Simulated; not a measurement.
# K: the cost of one run

Program: an electronic-structure code. Level of theory: DFT PBE, scalar-relativistic, plane waves, PAW. These are calculated values, not measurements.

1 further run of the same task is left out (it didn't finish).

## Step 1: The structure to begin with

The structure is hexagonal, space group P6_3/mmc (No. 194). The conventional cell has a = 5.487 Å, b = 5.487 Å, c = 8.948 Å, α = 90.00°, β = 90.00°, γ = 120.00°.

Coordinates:

```
Cs
1.0
     5.48715    0.00000    0.00000
    -2.74358    4.75201    0.00000
     0.00000    0.00000    8.94777
Cs
2
Direct
  0.33333 0.66667 0.25000
  0.66667 0.33333 0.75000
```

It goes back to an entry of the Materials Project, which need not be the stable form.

It is the result of an earlier relaxation at this level (volume 116.66 Å³/atom; gap on the mesh: none (metal)).

(A quick probe on a coarse mesh, which set the mesh and smearing, is not shown.)

## Step 3: The relaxation (K, the other end member)

Input file input.yaml:

```yaml
crystal:
  lattice:
    - [4.8072076138, 0.0, 0.0]
    - [-2.4036038069, 4.1631639148, 0.0]
    - [0.0, 0.0, 7.8390063856]
  atoms:
    - { symbol: K, position: [0.3333333333, 0.6666666667, 0.25] }
    - { symbol: K, position: [0.6666666667, 0.3333333333, 0.75] }
basis:
  ecutwfc: 420
kpoints:
  mp_grid: { grid: [12, 12, 6] }
hamiltonian:
  xc: pbe
scf:
  occupations: { method: gaussian, width: 0.1 }
output:
  forces: true
  stress: true
  eigenvalues: true
relax:
  adjacent_minimum: "off"
  f_tol: 0.01
  max_steps: 60
  cell: { stress_tol: 0.1 }
```

On the command line:

```bash
dft run input.yaml --threads 1 --pin off --max-ram 2560MiB --backend cpu --events-out ev --progress --plain --runs-dir out
```

Q: Estimate wall time and peak memory on 1 thread of Intel Xeon Platinum 8259CL at 2.50GHz (Skylake/Cascade Lake), shared host.

About 41 s, with a peak of 0.53 GiB.
